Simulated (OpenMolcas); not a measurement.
# A workflow on InSiH3OF (SMILES [F][In][O][SiH3]), part 2 of 3

OpenMolcas 26.06. Earlier steps stand in the parts before.

## (5) An energy scan at SC-NEVPT2(3,3)/ANO-R1 (sfX2C, RICD fitting, pt2 variant SC-NEVPT2) (run 4)

step4.inp

```
>>> COPY $CurrDir/step2.RasOrb $Project.RasOrb
>>> ForEach K in (1, 2, 3, 4, 5, 6, 7, 8, 9)

&GATEWAY
 Coord=$CurrDir/point$K.xyz
 Basis=ANO-R1
 Group=NoSym
 RICD

&SEWARD

&RASSCF
 FileOrb=$Project.RasOrb
 Spin=2
 Nactel=3 0 0
 Inactive=40
 Ras2=3
 OrbListing=Nothing
 OrbAppear=Compact

&CASPT2
 SC-NEVPT2
 Frozen=25
>>> EndDo
```

The run is started by

```
export MOLCAS_MEM=1860
pymolcas step4.inp > step4.log
```

Standard output:

```text
--- Start Module: gateway ---

                                              &GATEWAY

                       available to each process: 1.9 GB of memory, 1 thread

++    Symmetry information:
      ---------------------

                    Character Table for C1

                             E
                    a        1  x, y, xy, Rz, z, xz, Ry, yz, Rx, I
--

++    Basis set information:
      ----------------------

      Basis set label: F.ANO-R...3S2P1D.

      Electronic valence basis set:
      ------------------
      Associated Effective Charge   9.000000 au
      Associated Actual Charge      9.000000 au
      Nuclear Model: Finite nucleus - Gaussian distribution
        Gaussian exponent, Xi/bohr**(-2):  5.35469E+08

      Shell  nPrim  nBasis  Cartesian Spherical Contaminant
         s      13       3        X
         p       8       2        X
         d       4       1                 X

      Basis set label: IN.ANO-R...6S5P3D1F.

      Electronic valence basis set:
      ------------------
      Associated Effective Charge  49.000000 au
      Associated Actual Charge     49.000000 au
      Nuclear Model: Finite nucleus - Gaussian distribution
        Gaussian exponent, Xi/bohr**(-2):  1.95486E+08

      Shell  nPrim  nBasis  Cartesian Spherical Contaminant
         s      23       6        X
         p      18       5        X
         d      12       3                 X
         f       6       1                 X

      Basis set label: O.ANO-R...3S2P1D.

      Electronic valence basis set:
      ------------------
      Associated Effective Charge   8.000000 au
      Associated Actual Charge      8.000000 au
      Nuclear Model: Finite nucleus - Gaussian distribution
        Gaussian exponent, Xi/bohr**(-2):  5.86314E+08

      Shell  nPrim  nBasis  Cartesian Spherical Contaminant
         s      13       3        X
         p       8       2        X
         d       4       1                 X

      Basis set label: SI.ANO-R...4S3P1D.

      Electronic valence basis set:
      ------------------
      Associated Effective Charge  14.000000 au
      Associated Actual Charge     14.000000 au
      Nuclear Model: Finite nucleus - Gaussian distribution
        Gaussian exponent, Xi/bohr**(-2):  4.34677E+08

      Shell  nPrim  nBasis  Cartesian Spherical Contaminant
         s      16       4        X
         p      11       3        X
         d       7       1                 X

      Basis set label: H.ANO-R...2S1P.

      Electronic valence basis set:
      ------------------
      Associated Effective Charge   1.000000 au
      Associated Actual Charge      1.000000 au
      Nuclear Model: Finite nucleus - Gaussian distribution
        Gaussian exponent, Xi/bohr**(-2):  2.12482E+09

      Shell  nPrim  nBasis  Cartesian Spherical Contaminant
         s       7       2        X
         p       4       1        X
--

++    Molecular structure info:
      -------------------------

                    ************************************************
                    **** Cartesian Coordinates / bohr, angstrom ****
                    ************************************************

     Center  Label                x              y              z                     x              y              z
        1      F1              -0.371089      -4.587420       3.090494             -0.196372      -2.427558       1.635419
        2      IN2             -1.438460      -4.248860      -0.053290             -0.761200      -2.248400      -0.028200
        3      O3              -0.898376      -0.872487      -1.604566             -0.475400      -0.461700      -0.849100
        4      SI4              0.353001       1.792783      -0.654223              0.186800       0.948700      -0.346200
        5      H5               0.143430       3.660400      -2.745205              0.075900       1.937000      -1.452700
        6      H6              -0.979256       2.813424       1.607212             -0.518200       1.488800       0.850500
        7      H7               3.071750       1.479656       0.009638              1.625500       0.783000       0.005100

                    ***************************************
                    *    InterNuclear Distances / bohr    *
                    ***************************************

               1 F1            2 IN2           3 O3            4 SI4           5 H5            6 H6
    1 F1       0.000000
    2 IN2      3.337257        0.000000
    3 O3       6.010187        3.754737        0.000000
    4 SI4      7.433317        6.330237        3.093987        0.000000
    5 H5      10.116652        8.503245        4.788891        2.811426        0.000000
    6 H6       7.572482        7.269388        4.889581        2.816151        4.573984        0.000000
    7 H7       7.625891        7.291217        4.888775        2.816089        4.573823        4.554320

               7 H7
    7 H7       0.000000

                    *******************************************
                    *    InterNuclear Distances / angstrom    *
                    *******************************************

[... 149 lines left out ...]
                                         RASSCF iterations: Energy and convergence statistics
[... 23 lines left out ...]
      conf/sym  111     Coeff  Weight
[... 24 lines left out ...]
      Final state energy(ies):
[... 127 lines left out ...]
      Spin density orbitals for root   1 are written to the SPDORB.1 file
[... 93 lines left out ...]
      Reference energy:       -6344.1562707392
[... 16 lines left out ...]
      Total energy:           -6344.9935391538
[... 311 lines left out ...]
      Convergence after 19 iterations
[... 16 lines left out ...]
      Natural orbitals and occupation numbers for root  1
[... 23 lines left out ...]
::    RASSCF root number  1 Total energy:  -6344.17336449
[... 135 lines left out ...]
 ###    WARNING: User changed nr of frozen orbitals.                         ###
[... 84 lines left out ...]
      Total energy:           -6345.0088370296
[... 15 lines left out ...]
      Reference weight:           0.82699
[... 317 lines left out ...]
      Note: transformation to natural orbitals
[... 13 lines left out ...]
      *                                                    Final results                                                     *
[... 20 lines left out ...]
      Von Neumann Entropy (Root   1) =  0.61454
[... 181 lines left out ...]
      Imaginary shift                            0.00
[... 40 lines left out ...]
      Reference weight:           0.82456
[... 27 lines left out ...]
::    SC-NEVPT2 Root  1     Total energy:  -6344.99436962
[... 306 lines left out ...]
      printout of CI-coefficients larger than  0.05 for root  1
[... 15 lines left out ...]
++    Final optimization conditions:
[... 46 lines left out ...]
      Dipole Moment (debye):
[... 170 lines left out ...]
 Compute H0 matrices for state    1
[... 29 lines left out ...]
  FINAL SC-NEVPT2 RESULT:
[... 237 lines left out ...]
      Nuclear repulsion energy =  397.37576006
[... 90 lines left out ...]
      energy=   -6344.118664
[... 17 lines left out ...]
      RASSCF energy for state  1                  -6344.11866396
[... 136 lines left out ...]
      Natural orbitals for root   1 are written to the RASORB.1 file
[... 92 lines left out ...]
  FINAL PC-NEVPT2 RESULT:
[... 15 lines left out ...]
      Reference energy:       -6344.1186639556
[... 303 lines left out ...]
                                         RASSCF iterations: Energy and convergence statistics
[... 23 lines left out ...]
      conf/sym  111     Coeff  Weight
[... 24 lines left out ...]
      Final state energy(ies):
[... 127 lines left out ...]
      Spin density orbitals for root   1 are written to the SPDORB.1 file
[... 93 lines left out ...]
      Reference energy:       -6344.1213980769
[... 16 lines left out ...]
      Total energy:           -6344.9332428734
[... 311 lines left out ...]
      Convergence after 26 iterations
[... 16 lines left out ...]
      Natural orbitals and occupation numbers for root  1
[... 23 lines left out ...]
::    RASSCF root number  1 Total energy:  -6344.12271477
[... 136 lines left out ...]
 ###    WARNING: User changed nr of frozen orbitals.                         ###
[... 84 lines left out ...]
      Total energy:           -6344.9333709141
[... 15 lines left out ...]
      Reference weight:           0.82993
[... 317 lines left out ...]
      Note: transformation to natural orbitals
[... 12 lines left out ...]
      *                                                    Final results                                                     *
[... 20 lines left out ...]
      Von Neumann Entropy (Root   1) =  0.63901
[... 181 lines left out ...]
      Imaginary shift                            0.00
[... 40 lines left out ...]
      Reference weight:           0.82996
[... 27 lines left out ...]
::    SC-NEVPT2 Root  1     Total energy:  -6344.93304762
[... 306 lines left out ...]
      printout of CI-coefficients larger than  0.05 for root  1
[... 12 lines left out ...]
++    Final optimization conditions:
[... 46 lines left out ...]
      Dipole Moment (debye):
[... 75 lines left out ...]
      NBO located      1.000 non-bonded electrons on atom IN2
      NBO located      1.000 non-bonded electrons on atom IN2
      NBO located      1.000 non-bonded electrons on atom IN2
      NBO located      1.000 non-bonded electrons on atom IN2
      NBO located      1.000 non-bonded electrons on atom IN2
      NBO located      0.999 non-bonded electrons on atom O3
      NBO located      0.956 non-bonded electrons on atom O3
      NBO located      0.972 non-bonded electrons on atom SI4
      NBO located      1.000 non-bonded electrons on atom SI4
      NBO located      0.998 non-bonded electrons on atom SI4
      NBO located      0.992 non-bonded electrons on atom SI4
      NBO located      0.991 non-bonded electrons on atom SI4
      The remaining    6.552 electrons are to be considered as diffuse
--

--

      Average orbitals are written to the RASORB file
      Natural orbitals for root   1 are written to the RASORB.1 file
      Spin density orbitals for root   1 are written to the SPDORB.1 file

--- Stop Module: rasscf /rc=_RC_ALL_IS_WELL_ ---
--- Module rasscf spent 3 seconds ---

--- Start Module: caspt2 ---

                                              &CASPT2

                       available to each process: 1.9 GB of memory, 1 thread

 ###############################################################################
 ###    WARNING: User changed nr of frozen orbitals.                         ###
 ###############################################################################

++    Wave function specifications:
      -----------------------------

      Number of closed shell electrons          30
      Number of electrons in active shells       3
      Max number of holes in RAS1 space          0
      Max number of electrons in RAS3 space      0
      Number of inactive orbitals               15
      Number of active orbitals                  3
      Number of secondary orbitals              61
      Spin quantum number                      0.5
      State symmetry                             1
      Number of CSFs                             8
      Number of CASSCF root(s) available         1
      NEVPT2 state passed to geometry opt.       1
      A file JOBMIX will be created
      This is a CASSCF or RASSCF reference function
--

++    Orbital specifications:
      -----------------------

      Symmetry species                           1
                                                 a
      Frozen orbitals                           25
      Inactive orbitals                         15
      Active orbitals                            3
      Secondary orbitals                        61
      Deleted orbitals                           0
      Number of basis functions                104
--

++    NEVPT2 specifications:
      ----------------------

      Type of calculation                        SS-NEVPT2
      Internal contraction for energies          partially and strongly contracted
                                                 (PC-NEVPT2 and SC-NEVPT2)
      Denominator threshold for SC-NEVPT2        1.00E-09
      Fock operator                              state-specific
      0th-order Hamiltonian                      DYALL
      IPEA shift                                 0.00
      Real shift                                 0.00
      Imaginary shift                            0.00
      The input orbitals will be transformed to quasi-canonical
--

--------------------------------------------------------------------------------
 Estimated memory requirements:
  POLY3 :                   250248
  RHS:                      728804
  SIGMA :                   703840
  PRPCTL:                        0
 Available workspace:    232484808

++ NEVPT2 computation for group   1

********************************************************************************
 Multi-State initialization phase begins for group   1
--------------------------------------------------------------------------------
********************************************************************************
 Compute H0 matrices for state    1
--------------------------------------------------------------------------------
--------------------------------------------------------------------------------
 H0 matrices have been computed.

********************************************************************************
  NEVPT2 EQUATION SOLUTION
--------------------------------------------------------------------------------

  Total nr of NEVPT2 parameters:
   Before reduction:      664083
   After  reduction:      652002

 Variance of |WF0>:       3.8791081913
-----------------------------------------------------------------------------------------------------------------------------

  FINAL PC-NEVPT2 RESULT:

      Reference energy:       -6344.1227394744
      E2 (Non-variational):      -0.8098791671
      E2 (Variational):          -0.8098791671
      Total energy:           -6344.9326186415
      Residual norm:              0.0000000000
      Reference weight:           0.82998

      Contributions to the PC-NEVPT2 correlation energy
      Active & Virtual Only:         -0.0057125171
      One Inactive Excited:          -0.1047503952
      Two Inactive Excited:          -0.6994162547

  FINAL SC-NEVPT2 RESULT:

      Reference energy:       -6344.1227394744
      E2 (Non-variational):      -0.8098701290
      E2 (Variational):          -0.8098701290
      Total energy:           -6344.9326096034
      Residual norm:              0.0000000000
      Reference weight:           0.82999

      Contributions to the SC-NEVPT2 correlation energy
      Active & Virtual only:         -0.0057125611
      One Inactive Excited:          -0.1047418670
      Two Inactive Excited:          -0.6994157009

   (Skip denominator check etc. with SC-NEVPT2 wavefunction)

   (Skipping property calculation,
    use PROP keyword to activate)
--

  Total SC-NEVPT2 energies:
::    SC-NEVPT2 Root  1     Total energy:  -6344.93260960

  A NEW JOBIPH FILE NAMED 'JOBMIX' IS PREPARED.
********************************************************************************
--- Stop Module: caspt2 /rc=_RC_ALL_IS_WELL_ ---
--- Module caspt2 spent 1 second ---

>>> END FOREACH

.##################.
.# Happy landing! #.
.##################.

    Timing: Wall=188.08 User=174.45 System=13.36
```

It took 3.1 min on 1 thread of Intel Xeon 6975P-C (Granite Rapids), shared host; peak memory 0.28 GiB.

The scan, from its lowest point:

| In2–F1 (Å) | energy (kJ/mol) |
| --- | --- |
| 1.766 | 37.8 |
| 1.963 | 0.0 |
| 2.159 | 35.6 |
| 2.453 | 118.9 |
| 2.846 | 189.4 |
| 3.336 | 196.1 |
| 3.925 | 195.8 |
| 4.710 | 196.6 |
| 5.888 | 197.8 |

(Part 2 of 3 ends here.)
